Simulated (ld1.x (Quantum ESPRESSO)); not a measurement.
# Technetium: generating and testing a PAW potential, part 2 of 2

Task: generate the file, and judge it by its errors in other configurations, its logarithmic derivatives, its ghosts and its cutoff.

ld1.x (Quantum ESPRESSO) 7.5; LDA (PW92), scalar-relativistic. Earlier steps stand in the parts before.

## 3. Testing the new file in other configurations

File Tc.test.in:

```
 &input
   title='Tc', zed=43., rel=1, dft='PW', iswitch=2,
   config='[Kr] 4d5 5s1.5 5p0.5'
 /
 &test
   file_pseudo='Tc.UPF', nconf=10,
   configts(1)='4s2 4p6 4d5 5s1.5 5p0.5',
   configts(2)='4s2 4p6 4d5 5s2 5p0',
   configts(3)='4s2 4p6 4d5 5s1 5p0',
   configts(4)='4s2 4p6 4d5 5s0 5p0',
   configts(5)='4s2 4p6 4d4 5s2 5p0',
   configts(6)='4s2 4p6 4d6 5s0 5p0',
   configts(7)='4s2 4p5 4d5 5s2 5p0',
   configts(8)='4s2 4p6 4d4 5s0 5p0',
   configts(9)='4s2 4p6 4d5 5s1.5 5p0.5', lsdts(9)=1,
   configts(10)='4s2 4p6 4d5 5s2 5p0', lsdts(10)=1
 /
```

Started as:

```bash
$ ld1.x < Tc.test.in > Tc.test.out
```

Tc.test.out, the pseudopotential blocks:

```text
     ---------------------- Testing the pseudopotential ----------------------

     Tc
     scalar relativistic calculation

     atomic number is 43.00   valence charge is 15.00
     dft =SLA  PW   NOGX NOGC   lsd =0 sic =0 latt =0  beta=0.20 tr2=1.0E-14
     mesh =1231 r(mesh) = 100.86670 xmin = -7.00 dx = 0.01250

     n l     nl             e AE (Ry)        e PS (Ry)    De AE-PS (Ry)
     1 0     4S   1( 2.00)       -5.44947       -5.44942       -0.00005
     2 1     4P   1( 6.00)       -3.39224       -3.39219       -0.00005
     3 2     4D   1( 5.00)       -0.55257       -0.55254       -0.00003
     2 0     5S   1( 1.50)       -0.42247       -0.42247       -0.00000
     3 1     5P   1( 0.50)       -0.14056       -0.14055       -0.00000

     eps = 1.2E-15  iter =  8

     Etot =   -8562.377771 Ry,   -4281.188886 Ha, -116497.084356 eV
     Etotps =  -386.556774 Ry,    -193.278387 Ha,   -5259.372836 eV

     Ekin =     226.735115 Ry,     113.367557 Ha,    3084.888389 eV
     Encl =    -497.764715 Ry,    -248.882357 Ha,   -6772.433958 eV
     Ehrt =     132.059440 Ry,      66.029720 Ha,    1796.760215 eV
     Ecxc =    -247.586613 Ry,    -123.793307 Ha,   -3368.587482 eV
     (Ecc =     -64.177743 Ry,     -32.088872 Ha,    -873.182682 eV)

     ---------------------- End of pseudopotential test ----------------------

     ---------------------- Testing the pseudopotential ----------------------

     Tc
     [...]
     n l     nl             e AE (Ry)        e PS (Ry)    De AE-PS (Ry)
     1 0     4S   1( 2.00)       -5.39415       -5.39301       -0.00114
     2 1     4P   1( 6.00)       -3.33689       -3.33514       -0.00176
     3 2     4D   1( 5.00)       -0.50065       -0.50032       -0.00033
     2 0     5S   1( 2.00)       -0.38654       -0.38675        0.00021
     3 1     5P   1( 0.00)       -0.11179       -0.11162       -0.00017

     eps = 9.5E-15  iter = 18

     Etot =   -8562.516803 Ry,   -4281.258401 Ha, -116498.975978 eV
     Etotps =  -386.695897 Ry,    -193.347948 Ha,   -5261.265705 eV
     dEtot_ae =      -0.139032 Ry
     dEtot_ps =      -0.139123 Ry,   Delta E=       0.000092 Ry

     [...]
     ---------------------- End of pseudopotential test ----------------------

     ---------------------- Testing the pseudopotential ----------------------

     Tc
     [...]
     n l     nl             e AE (Ry)        e PS (Ry)    De AE-PS (Ry)
     1 0     4S   1( 2.00)       -5.95547       -5.95583        0.00036
     2 1     4P   1( 6.00)       -3.89878       -3.89942        0.00064
     3 2     4D   1( 5.00)       -1.05151       -1.05155        0.00004
     2 0     5S   1( 1.00)       -0.86132       -0.86116       -0.00017
     3 1     5P   1( 0.00)       -0.52037       -0.52043        0.00007

     eps = 8.3E-15  iter = 13

     Etot =   -8561.897650 Ry,   -4280.948825 Ha, -116490.551970 eV
     Etotps =  -386.076601 Ry,    -193.038300 Ha,   -5252.839752 eV
     dEtot_ae =       0.480122 Ry
     dEtot_ps =       0.480173 Ry,   Delta E=      -0.000051 Ry

     [...]
     ---------------------- End of pseudopotential test ----------------------

     ---------------------- Testing the pseudopotential ----------------------

     Tc
     [...]
     n l     nl             e AE (Ry)        e PS (Ry)    De AE-PS (Ry)
     1 0     4S   1( 2.00)       -6.59475       -6.59711        0.00237
     2 1     4P   1( 6.00)       -4.53758       -4.54134        0.00376
     3 2     4D   1( 5.00)       -1.67115       -1.67129        0.00014
     2 0     5S   1( 0.00)       -1.37600       -1.37471       -0.00129
     3 1     5P   1( 0.00)       -0.97279       -0.97316        0.00037

     eps = 7.1E-15  iter = 15

     Etot =   -8560.780845 Ry,   -4280.390422 Ha, -116475.357067 eV
     Etotps =  -384.960341 Ry,    -192.480171 Ha,   -5237.652268 eV
     dEtot_ae =       1.596926 Ry
     dEtot_ps =       1.596432 Ry,   Delta E=       0.000494 Ry

     [...]
     ---------------------- End of pseudopotential test ----------------------

     ---------------------- Testing the pseudopotential ----------------------

     Tc
     [...]
     n l     nl             e AE (Ry)        e PS (Ry)    De AE-PS (Ry)
     1 0     4S   1( 2.00)       -6.23439       -6.22965       -0.00474
     2 1     4P   1( 6.00)       -4.16349       -4.15717       -0.00632  !
     3 2     4D   1( 4.00)       -1.25881       -1.25738       -0.00143
     2 0     5S   1( 2.00)       -0.94974       -0.95065        0.00092
     3 1     5P   1( 0.00)       -0.58105       -0.58025       -0.00080

     eps = 4.8E-15  iter = 16

     Etot =   -8561.649385 Ry,   -4280.824693 Ha, -116487.174160 eV
     Etotps =  -385.829246 Ry,    -192.914623 Ha,   -5249.474323 eV
     dEtot_ae =       0.728386 Ry
     dEtot_ps =       0.727527 Ry,   Delta E=       0.000859 Ry

     [...]
     ---------------------- End of pseudopotential test ----------------------

     ---------------------- Testing the pseudopotential ----------------------

     Tc
     [...]
     n l     nl             e AE (Ry)        e PS (Ry)    De AE-PS (Ry)
     1 0     4S   1( 2.00)       -5.70130       -5.70417        0.00286
     2 1     4P   1( 6.00)       -3.65641       -3.66063        0.00422
     3 2     4D   1( 6.00)       -0.86289       -0.86294        0.00005
     2 0     5S   1( 0.00)       -0.77192       -0.77084       -0.00108
     3 1     5P   1( 0.00)       -0.45427       -0.45445        0.00018

     eps = 8.9E-15  iter = 11

     Etot =   -8562.036534 Ry,   -4281.018267 Ha, -116492.441587 eV
     Etotps =  -386.216165 Ry,    -193.108082 Ha,   -5254.738619 eV
     dEtot_ae =       0.341237 Ry
     dEtot_ps =       0.340609 Ry,   Delta E=       0.000629 Ry

     [...]
     ---------------------- End of pseudopotential test ----------------------

     ---------------------- Testing the pseudopotential ----------------------

     Tc
     [...]
     n l     nl             e AE (Ry)        e PS (Ry)    De AE-PS (Ry)
     1 0     4S   1( 2.00)       -6.35921       -6.34044       -0.01878  !
     2 1     4P   1( 5.00)       -4.27434       -4.24966       -0.02468  !
     3 2     4D   1( 5.00)       -1.33049       -1.32467       -0.00582  !
     2 0     5S   1( 2.00)       -0.96408       -0.96818        0.00409
     3 1     5P   1( 0.00)       -0.58807       -0.58475       -0.00332

     eps = 8.7E-15  iter = 21

     Etot =   -8558.726593 Ry,   -4279.363296 Ha, -116447.407544 eV
     Etotps =  -382.916321 Ry,    -191.458160 Ha,   -5209.841954 eV
     dEtot_ae =       3.651178 Ry
     dEtot_ps =       3.640453 Ry,   Delta E=       0.010726 Ry

     [...]
     ---------------------- End of pseudopotential test ----------------------

     ---------------------- Testing the pseudopotential ----------------------

     Tc
     [...]
     n l     nl             e AE (Ry)        e PS (Ry)    De AE-PS (Ry)
     1 0     4S   1( 2.00)       -7.62481       -7.62614        0.00133
     2 1     4P   1( 6.00)       -5.54884       -5.55150        0.00266
     3 2     4D   1( 4.00)       -2.59934       -2.59950        0.00016
     2 0     5S   1( 0.00)       -2.05912       -2.05823       -0.00088
     3 1     5P   1( 0.00)       -1.57769       -1.57854        0.00084

     eps = 3.7E-15  iter = 15

     Etot =   -8558.654574 Ry,   -4279.327287 Ha, -116446.427675 eV
     Etotps =  -382.833786 Ry,    -191.416893 Ha,   -5208.719006 eV
     dEtot_ae =       3.723197 Ry
     dEtot_ps =       3.722988 Ry,   Delta E=       0.000210 Ry

     [...]
     ---------------------- End of pseudopotential test ----------------------

     ---------------------- Testing the pseudopotential ----------------------

     Tc
     [...]
     n l     nl             e AE (Ry)        e PS (Ry)    De AE-PS (Ry)
     1 0     4S   1( 1.00)       -5.51097       -5.50933       -0.00164
     2 1     4P   1( 3.00)       -3.46039       -3.45987       -0.00052
     3 2     4D   1( 5.00)       -0.62509       -0.62558        0.00049
     2 0     5S   1( 1.00)       -0.46405       -0.46374       -0.00030
     3 1     5P   1( 0.50)       -0.16373       -0.16361       -0.00012
     1 0     4S   2( 1.00)       -5.29112       -5.29229        0.00118
     2 1     4P   2( 3.00)       -3.22661       -3.22595       -0.00066
     3 2     4D   2( 0.00)       -0.39062       -0.38943       -0.00119
     2 0     5S   2( 0.50)       -0.33332       -0.33382        0.00050
     3 1     5P   2( 0.00)       -0.09298       -0.09292       -0.00006

     eps = 3.5E-15  iter = 22

     Etot =   -8562.692581 Ry,   -4281.346291 Ha, -116501.367565 eV
     Etotps =  -386.873467 Ry,    -193.436733 Ha,   -5263.681669 eV
     dEtot_ae =      -0.314810 Ry
     dEtot_ps =      -0.316693 Ry,   Delta E=       0.001883 Ry

     [...]
     ---------------------- End of pseudopotential test ----------------------

     ---------------------- Testing the pseudopotential ----------------------

     Tc
     [...]
     n l     nl             e AE (Ry)        e PS (Ry)    De AE-PS (Ry)
     1 0     4S   1( 1.00)       -5.46326       -5.46030       -0.00295
     2 1     4P   1( 3.00)       -3.41271       -3.41038       -0.00232
     3 2     4D   1( 5.00)       -0.57799       -0.57806        0.00008
     2 0     5S   1( 1.00)       -0.42232       -0.42209       -0.00023
     3 1     5P   1( 0.00)       -0.12842       -0.12805       -0.00037
     1 0     4S   2( 1.00)       -5.24759       -5.24766        0.00007
     2 1     4P   2( 3.00)       -3.18427       -3.18187       -0.00241
     3 2     4D   2( 0.00)       -0.36101       -0.35929       -0.00173
     2 0     5S   2( 1.00)       -0.33270       -0.33325        0.00055
     3 1     5P   2( 0.00)       -0.09212       -0.09184       -0.00028

     eps = 3.9E-15  iter = 21

     Etot =   -8562.786157 Ry,   -4281.393078 Ha, -116502.640727 eV
     Etotps =  -386.967408 Ry,    -193.483704 Ha,   -5264.959808 eV
     dEtot_ae =      -0.408386 Ry
     dEtot_ps =      -0.410635 Ry,   Delta E=       0.002249 Ry

     [...]
     ---------------------- End of pseudopotential test ----------------------
```

Energies count from the reference configuration 4s2 4p6 4d5 5s1.5 5p0.5; the error is all-electron less pseudo. Spin-polarised rows fill open shells by Hund's rule and count from the unpolarised reference.

| valence configuration | charge | ΔE all-electron (eV) | error AE − PS (meV) |
| --- | --- | --- | --- |
| 4s2 4p6 4d5 5s2 5p0 | 0 | -1.892 | +1.3 |
| 4s2 4p6 4d5 5s1 5p0 | +1 | 6.532 | -0.7 |
| 4s2 4p6 4d5 5s0 5p0 | +2 | 21.727 | +6.7 |
| 4s2 4p6 4d4 5s2 5p0 | +1 | 9.910 | +12 |
| 4s2 4p6 4d6 5s0 5p0 | +1 | 4.643 | +8.6 |
| 4s2 4p5 4d5 5s2 5p0 | +1 | 49.677 | +146 |
| 4s2 4p6 4d4 5s0 5p0 | +3 | 50.657 | +2.9 |
| 4s2 4p6 4d5 5s1.5 5p0.5 (spin-polarised) | 0 | -4.283 | +26 |
| 4s2 4p6 4d5 5s2 5p0 (spin-polarised) | 0 | -5.556 | +31 |

## 4. Scattering by logarithmic derivatives

Taken from the files of the generation run. The phase is arctan(r·u′/u) with u = r·R, unwrapped, with energies in Ry. A pole is an energy at which the radial function vanishes at the test radius. The pseudo phase is shifted by a multiple of π to meet the all-electron one at the reference energy. Levels narrower than the energy grid can be missing from the poles. Left out: p, where the overlap operator is not positive , so their phases aren't trusted. The last column is the largest difference on the grid between −1 and +1 Ry.

| channel | radius (bohr) | reference (Ry) | poles AE | poles PS | window around the reference with phases within 0.05 rad (Ry) | largest difference near zero (rad) |
| --- | --- | --- | --- | --- | --- | --- |
| s | 2.36 | -0.42 | -5.38, 3.67 | -5.38, 3.57 | the whole range | 0.001 |
| d | 2.36 | -0.55 | 0.10 | 0.10 | the whole range | 0.000 |

Phases (rad) along the scan:

```tsv
E (Ry)	s AE	s PS	d AE	d PS
-7.00	1.380	1.380	1.407	1.407
-6.48	1.362	1.362	1.400	1.400
-5.96	1.320	1.319	1.392	1.392
-5.44	-1.416	-1.416	1.383	1.383
-4.92	-1.738	-1.738	1.372	1.372
-4.40	-1.775	-1.775	1.358	1.358
-3.88	-1.802	-1.802	1.342	1.342
-3.36	-1.830	-1.830	1.321	1.321
-2.84	-1.864	-1.864	1.291	1.291
-2.32	-1.911	-1.911	1.246	1.246
-1.80	-1.978	-1.978	1.164	1.164
-1.28	-2.090	-2.090	0.950	0.950
-0.76	-2.304	-2.304	-0.253	-0.253
-0.24	-2.793	-2.793	-1.403	-1.403
0.28	-3.635	-3.636	-1.622	-1.622
0.80	-4.174	-4.176	-1.727	-1.727
1.32	-4.410	-4.412	-1.814	-1.814
1.84	-4.531	-4.533	-1.918	-1.918
2.36	-4.605	-4.608	-2.082	-2.083
2.88	-4.656	-4.660	-2.430	-2.433
3.40	-4.695	-4.700	-3.230	-3.235
3.92	-4.727	-4.735	-3.996	-3.998
4.44	-4.756	-4.768	-4.319	-4.319
4.96	-4.784	-4.803	-4.467	-4.466
```

## 5. Plane-wave convergence, by spherical Bessel functions

This step uses the generator's waves and projectors in a separate script. Basis: spherical Bessel functions vanishing at 20 bohr, q² up to the cutoff; potential fixed at the reference.

No cutoffs are read. The overlap operator is not positive in p (lowest eigenvalue -1.022), so the test is not defined there. The ghost test is not conclusive.

## 6. Results

This closing draws on all 2 parts.

| quantity | value |
| --- | --- |
| cutoffs | not determined |
| bound ghosts | not determined |
| largest test error (AE − PS), unpolarised tests | +146 meV, for 4s2 4p5 4d5 5s2 5p0 |
| largest phase difference near zero energy, channels read | 0.001 rad |
| lowest eigenvalue of the overlap (Bessel basis) | -1.022 (p) |

In words: The overlap operator is not positive definite in p, so a plane-wave run would break down once the basis is large enough. By total energies transferability is fair for so large an energy: the largest error is 146 meV on 49.7 eV, for 4s2 4p5 4d5 5s2 5p0. No cutoffs are read. Ghosts could not be judged. Near zero energy the phases of the channels with partial waves that could be evaluated agree within 0.001 rad. These are tests on the free atom; a crystal test is still owed.

Run time: the calculation behind this took 3 s of wall time on one thread of Arm Neoverse V1. The machine was shared with other jobs, which can slow a run.
